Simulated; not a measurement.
# HfSTe: the cell at several levels of theory

One table from this session's results is given with a row withheld; the runs are named, their logs left out.

Program: an electronic-structure code. PAW datasets, plane waves, zero pressure. The calculation is spin-unpolarised, and the structure need not be a phase that has been made.

### The system as given

In-plane lattice: a = 4.363 Å, b = 4.363 Å, γ = 120.0°; thickness between the outer nuclei 3.55 Å. Hf has 3 S at 3.08 Å and 3 Te at 3.08 Å; S has 3 Hf at 3.08 Å; Te has 3 Hf at 3.08 Å.

Structure file:

```
Hf S Te
1.0
     4.36281    0.00000    0.00000
    -2.18140    3.77830    0.00000
     0.00000    0.00000   18.00000
Hf S Te
1 1 1
Cartesian
  0.0000 0.0000 9.0000
  0.0000 2.5189 10.7728
  2.1814 1.2594 7.2272
```
Two periodic directions, a and b.

Set-up of the first run:

Contents of input.yaml:

```yaml
crystal:
  lattice:
    - [4.36280516, 0.0, 0.0]
    - [-2.18140258, 3.7783001003, 0.0]
    - [0.0, 0.0, 18.0]
  atoms:
    - { symbol: Hf, position: [0.0, 0.0, 0.5] }
    - { symbol: S, position: [0.3333333333, 0.6666666667, 0.5984874248] }
    - { symbol: Te, position: [0.6666666667, 0.3333333333, 0.4015125752] }
  periodic: [true, true, false]
kpoints:
  mp_grid: { grid: [6, 6, 1] }
hamiltonian:
  xc: pbe
scf:
  occupations: { method: fermi_dirac, width: 0.02 }
relax:
  f_tol: 0.005
  cell: {}
```

Steps of the session up to this table: Relaxation with PBE; Relaxing with r2SCAN; Relaxation with PBEsol; Relaxing with LDA; Relaxation with HSE06.

One of the session's tables, all rows but one given; the rest of the session is left out.

| level | a (Å) | area (Å²/atom) |
| --- | --- | --- |
| PBE | 3.786 | 4.138 |
| r2SCAN | ? | ? |
| PBEsol | 3.741 | 4.041 |
| LDA | 3.702 | 3.957 |
| HSE06 | 3.829 | 4.232 |

**Question.** Estimate the row for r2SCAN.

The run gave: a (Å): 3.823; area (Å²/atom): 4.220. In the column «a (Å)» it lies between PBE (3.786) and HSE06 (3.829).

What this shows: The first relaxation changed the area by -24.7 % from the start. LDA gives the smallest cell and HSE06 the largest; they differ by 7.0 % in area, a mean of 3.4 % in length. LDA's area lies 4.4 % below PBE's. The meshes differ: PBE 6×6×1, r2SCAN 12×12×1, PBEsol 12×12×1, LDA 12×12×1, HSE06 6×6×1.

Limits of these values: Warnings in the runs' records: band table not solved further, slab cell height set.
